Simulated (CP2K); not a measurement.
# GFN1-xTB run of C2H5BO (SMILES BCC=O), part 2 of 2

CP2K 2026.2. Earlier steps stand in the parts before.

### 3 The distorted shape at the same level

qs.inp reads:

```
&FORCE_EVAL
 METHOD Quickstep
 &DFT
  CHARGE 0
  MULTIPLICITY 1
  &QS
   METHOD XTB
   EPS_DEFAULT 1.0E-10
   &XTB
    GFN_TYPE TBLITE
    &TBLITE
     METHOD GFN1
    &END
    CHECK_ATOMIC_CHARGES F
   &END
  &END
  ! isolated system
  &POISSON
   PERIODIC NONE
   POISSON_SOLVER ANALYTIC
  &END
  ! SCF settings
  &SCF
   SCF_GUESS ATOMIC
   EPS_SCF 1.0E-06
   MAX_SCF 150
   ADDED_MOS 8
   &DIAGONALIZATION
    ALGORITHM STANDARD
   &END
   &MIXING
    METHOD DIRECT_P_MIXING
    ALPHA 0.4
   &END
   &SMEAR ON
    METHOD FERMI_DIRAC
    ELECTRONIC_TEMPERATURE [K] 300
   &END
  &END
  ! extra output
  &PRINT
   &MOMENTS
    PERIODIC F
    REFERENCE COM
    MAX_MOMENT 1
   &END
   &MO ON
    ENERGIES T
    OCCUPATION_NUMBERS T
    NDIGITS 6
    &EACH
     QS_SCF 0
    &END
    ADD_LAST NUMERIC
   &END
   &HIRSHFELD OFF
   &END
  &END
 &END
 ! structure
 &SUBSYS
  ! vacuum box
  &CELL
   ABC [angstrom] 10.2 11 11.7
   PERIODIC NONE
  &END
  &COORD
   B      4.504457     6.300860     4.994740
   C      4.991360     4.750896     5.508274
   C      4.834472     4.805888     7.146066
   O      4.256843     4.120782     7.661342
   H      4.016468     6.082686     4.016619
   H      4.892830     7.016736     5.690471
   H      6.183532     4.706873     5.360053
   H      4.452511     3.983264     5.109892
   H      5.483655     5.279208     7.683380
  &END
 &END
 &PRINT
  &FORCES ON
  &END
 &END
&END
&GLOBAL
 PROJECT_NAME qs
 RUN_TYPE ENERGY_FORCE
 PRINT_LEVEL MEDIUM
&END
```

The run is started by

```bash
OMP_NUM_THREADS=1 cp2k.psmp -i qs.inp > qs.out 2>&1
```

The program printed:

```text
CP2K| version string:                                       CP2K version 2026.2
 CP2K| Input file name                                                    qs.inp

 GLOBAL| Basis set file name                                           BASIS_SET
 GLOBAL| Potential file name                                           POTENTIAL
 GLOBAL| Coordinate file name                                      __STD_INPUT__
 GLOBAL| Method name                                                        CP2K
 GLOBAL| Project name                                                         qs
 GLOBAL| Run type                                                   ENERGY_FORCE
 GLOBAL| FFT library                                                       FFTW3
 GLOBAL| Diagonalization library                                       ScaLAPACK
 GLOBAL| Global print level                                               MEDIUM
 GLOBAL| Total number of message passing processes                             1
 GLOBAL| Number of threads for this process                                    1
 GLOBAL| CPU model name                                                  UNKNOWN

 CELL| Volume [angstrom^3]:                                          1312.740000
 CELL| Vector a [angstrom]:      10.200     0.000     0.000   |a| =    10.200000
 CELL| Vector b [angstrom]:       0.000    11.000     0.000   |b| =    11.000000
 CELL| Vector c [angstrom]:       0.000     0.000    11.700   |c| =    11.700000
 CELL| Angle (b,c), alpha [degree]:                                    90.000000
 CELL| Angle (a,c), beta  [degree]:                                    90.000000
 CELL| Angle (a,b), gamma [degree]:                                    90.000000
 CELL| Numerically orthorhombic:                                             YES
 CELL| Periodicity                                                          NONE

 GENERATE|  Preliminary Number of Bonds generated:                             0
 GENERATE|  Achieved consistency in connectivity generation.

                  #####   #####        #     #   #     #       #
                 #     # #     #      #    ##### #     #   # #####  ####
                 #     # #           #       #   ###   #       #   #    #
                 #     #  #####     #        #   #  #  #   #   #   ######
                 #   # #       #   #         #   #   # #   #   #   #
                 #    #  #     #  #          #   #  #  # # #   #    #   #
                  #### #  #####  #           #   ###   ##  #   #     ###

                                   GFN1-xTB
                                 Version 0.0

 xTB| Parameter file                                             xTB1_parameters
 xTB| Basis expansion STO-NG                                                   6
 xTB| Basis expansion STO-NG for Hydrogen                                      4
 xTB| Repulsive pair potential accuracy                               0.1000E-09
 xTB| Repulsive enhancement factor                                      0.000000
 xTB| Halogen interaction potential                                            T
 xTB| Halogen interaction potential cutoff radius                         20.000
 xTB| Nonbonded interactions                                                   F
 xTB| vdW potential type:                                              DFTD3(BJ)
 xTB| D3 Dispersion: Parameter                                         dftd3.dat
 xTB| Huckel constants ks kp kd                        1.850     2.250     2.000
 xTB| Huckel constants ksp k2sh                                  2.080     2.850
 xTB| Mataga-Nishimoto exponent                                            2.000
 xTB| Repulsion potential exponent                                         1.500
 xTB| Coordination number scaling kcn(s) kcn(p) kc     0.006    -0.003    -0.005
 xTB| Electronegativity scaling                                           -0.007
 xTB| Halogen potential scaling kxr kx2                          1.300     0.440
 xTB| SCC mixer:                                                       AUTO
 xTB| tblite accuracy:                                                 1.000E+00
 xTB| tblite SCC mixer damping:                                            0.400
 xTB| tblite SCC mixer iterations:                                           250
 xTB| tblite SCC mixer memory:                                               250
 xTB| tblite SCC mixer solver:                                         GVD
 xTB| tblite SCC mixer omega0:                                         1.000E-02
 xTB| tblite SCC mixer min weight:                                     1.000E+00
 xTB| tblite SCC mixer max weight:                                     1.000E+05
 xTB| tblite SCC mixer weight factor:                                  1.000E-02

 ATOMIC KIND INFORMATION

  1. Atomic kind: B                                     Number of atoms:       1

     Orbital Basis Set                                                 B _STO-6G

       Number of orbital shell sets:                                           2
       Number of orbital shells:                                               2
       Number of primitive Cartesian functions:                               12
       Number of Cartesian basis functions:                                    4
       Number of spherical basis functions:                                    4
       Norm type:                                                              3

     AE Potential information for                                          Boron
       Gaussian exponent of the core charge distribution:               2.974420
       Electronic configuration (s p d ...):                       2   1   0   0

[... 95 lines left out ...]
 PW_GRID| spherical cutoff:                                                   NO
 PW_GRID|   Bounds   1             -4       4                Points:           9
 PW_GRID|   Bounds   2             -4       4                Points:           9
 PW_GRID|   Bounds   3             -4       4                Points:           9
 PW_GRID| Volume element (a.u.^3)   12.15         Volume (a.u.^3)      8858.8087
 PW_GRID| Grid span                                                    FULLSPACE

 POISSON| Solver                                                        ANALYTIC
 POISSON| Periodicity                                                       NONE

 Extrapolation method: initial_guess

 Number of electrons:                                                         22
 Number of occupied orbitals:                                                 11
 Number of molecular orbitals:                                                26

 Number of orbital functions:                                                 26
 Number of independent orbital functions:                                     26

 SCF WAVEFUNCTION OPTIMIZATION

  Step     Update method      Time    Convergence         Total energy    Change
  ------------------------------------------------------------------------------
     1 TBLite/Diag 0.40E+00    0.0     0.72259109       -12.2958224099 -1.23E+01
     2 TBLite/Diag 0.40E+00    0.0     0.63730788       -12.7793090660 -4.83E-01
     3 TBLite/Diag 0.40E+00    0.0     0.10401473       -12.8251566608 -4.58E-02
     4 TBLite/Diag 0.40E+00    0.0     0.03645832       -12.8278622516 -2.71E-03
     5 TBLite/Diag 0.40E+00    0.0     0.00374082       -12.8278724325 -1.02E-05
     6 TBLite/Diag 0.40E+00    0.0     0.00239013       -12.8278752924 -2.86E-06
     7 TBLite/Diag 0.40E+00    0.0     0.00166838       -12.8278770381 -1.75E-06
     8 TBLite/Diag 0.40E+00    0.0     0.00061375       -12.8278781981 -1.16E-06
     9 TBLite/Diag 0.40E+00    0.0     0.00004463       -12.8278782036 -5.50E-09
    10 TBLite/Diag 0.40E+00    0.0     0.00000503       -12.8278782036 -5.31E-11
    11 TBLite/Diag 0.40E+00    0.0     0.00000044       -12.8278782036 -4.32E-13

  *** SCF run converged in    11 steps ***

  Core Hamiltonian energy:                                    -13.14771606549268
  Repulsive potential energy:                                   0.28581805179048
  Electrostatic energy:                                         0.03623007244386
  Self-consistent dispersion energy:                            0.00000000000000
  Non-self consistent dispersion energy:                       -0.00221026236615
  Correction for halogen bonding:                               0.00000000000000
  Electronic entropic energy:                                  -0.00000000000000
  Fermi energy:                                                -0.32802384295815

  Total energy:                                               -12.82787820362449
  Total energy (extrapolated to T->0):                        -12.82787820362449

 MULLIKEN POPULATION ANALYSIS

  # Atom   Element   Kind        Atomic population                    Net charge
       1     B          1                 2.789586                      0.210414
       2     C          2                 4.245960                     -0.245960
       3     C          2                 3.569199                      0.430801
[... 5 lines of this table left out ...]
       9     H          4                 0.982267                      0.017733
 # Total charge                          22.000000                     -0.000000

 TB_DIPOLE| Dipole type                                             non-periodic
 TB_DIPOLE| Ref. Point [Bohr]       8.79551275       9.33899417      12.06267433
 TB_DIPOLE| Moment [a.u.]           0.40050068       0.70498531      -0.39371805
 TB_DIPOLE| Moment [Debye]          1.01797110       1.79189375      -1.00073137
 TB_DIPOLE| Derivative [a.u.]       0.00000000       0.00000000       0.00000000

 MO| EIGENVALUES AND OCCUPATION NUMBERS
 MO|
 MO|  Index      Eigenvalue [a.u.]        Eigenvalue [eV]             Occupation
 MO|      1              -0.845097             -22.996254               2.000000
 MO|      2              -0.683298             -18.593475               2.000000
 MO|      3              -0.666876             -18.146613               2.000000
[... 22 lines of this table left out ...]
 MO|     26               1.708413              46.488279               0.000000
 MO| Sum:                                                              22.000000
 MO| E(Fermi):           -0.328024 a.u.         -8.925983 eV
 MO| Band gap:            0.118124 a.u.          3.214318 eV

 ENERGY| Total FORCE_EVAL ( QS ) energy [hartree]            -12.827878203624486

 FORCES| Atomic forces [hartree/bohr]
 FORCES|   Atom     x               y               z               |f|
 FORCES|      1  1.80366156E-02 -1.08330365E-01  1.12974893E-04   1.09821675E-01
 FORCES|      2  6.02159811E-02  9.80981423E-02  4.67976448E-02   1.24254696E-01
 FORCES|      3  2.12140189E-01  2.12501944E-01 -3.07674383E-01   4.29911691E-01
[... 6 lines of this table left out ...]
 FORCES| Sum     3.88578059E-16  1.38777878E-17  0.00000000E+00
 FORCES| Total atomic force                                       3.88825797E-16

 MEMORY| Estimated peak process memory [MiB]                                 143

 -------------------------------------------------------------------------------
 ----                             MULTIGRID INFO                            ----
 -------------------------------------------------------------------------------
 total grid count     :          2256              cutoff [a.u.]            1.00

 -------------------------------------------------------------------------------
 -                                                                             -
 -                                T I M I N G                                  -
 -                                                                             -
 -------------------------------------------------------------------------------
 SUBROUTINE                       CALLS  ASD         SELF TIME        TOTAL TIME
                                MAXIMUM       AVERAGE  MAXIMUM  AVERAGE  MAXIMUM
 CP2K                                 1  1.0    0.002    0.002    0.024    0.024
 qs_forces                            1  2.0    0.000    0.000    0.017    0.017
 qs_energies                          1  3.0    0.000    0.000    0.015    0.015
 scf_env_do_scf                       1  4.0    0.000    0.000    0.012    0.012
 scf_env_do_scf_inner_loop           11  5.0    0.001    0.001    0.012    0.012
 qs_scf_new_mos                      11  6.0    0.000    0.000    0.010    0.010
 cp_dbcsr_plus_fm_fm_t               13  7.8    0.000    0.000    0.006    0.006
 calculate_dm_sparse                 12  7.0    0.000    0.000    0.006    0.006
 dbcsr_multiply_generic              13  8.8    0.000    0.000    0.005    0.005
 qs_init_subsys                       1  2.0    0.001    0.001    0.004    0.004
 make_m2s                            26  9.8    0.000    0.000    0.002    0.002
 copy_dbcsr_to_fm                    23  7.3    0.000    0.000    0.002    0.002
 build_tblite_matrices                2  4.0    0.001    0.001    0.002    0.002
 dbcsr_complete_redistribute         49  9.1    0.001    0.001    0.002    0.002
 eigensolver                         12  7.0    0.000    0.000    0.002    0.002
 -------------------------------------------------------------------------------

 -------------------------------------------------------------------------------
```

Run time: 0.22 s. Hardware: 1 thread of Arm Neoverse V2, shared host.

### 4 What came out

What follows sums up all 2 parts.

Level: GFN1-xTB.

```
                                                  quantity         value
                                 first shape: total energy  -12.96269 Eh
    first shape: dipole moment (from atomic charges alone)        3.33 D
                                  first shape: HOMO energy     -12.14 eV
                                  first shape: LUMO energy      -8.29 eV
                                first shape: HOMO–LUMO gap       3.86 eV
                     first shape: largest force on an atom    0.559 eV/Å
                             distorted shape: total energy  -12.82788 Eh
distorted shape: dipole moment (from atomic charges alone)        2.29 D
                              distorted shape: HOMO energy     -11.24 eV
                              distorted shape: LUMO energy      -8.03 eV
                            distorted shape: HOMO–LUMO gap       3.21 eV
                 distorted shape: largest force on an atom   26.508 eV/Å
                    energy change with the atoms displaced      3.668 eV
```

In words: With the atoms displaced the energy rises by 3.67 eV (85 kcal/mol). The first shape isn't relaxed at this level, so the change isn't measured from a minimum. The largest force (first shape) is 0.56 eV/Å: the shape isn't a stationary point for this species at this level. The dipole (first shape) comes from point charges on the atoms alone, without atomic dipoles, so it is partial. The dipole (distorted shape) comes from point charges on the atoms alone, without atomic dipoles, so it is partial.
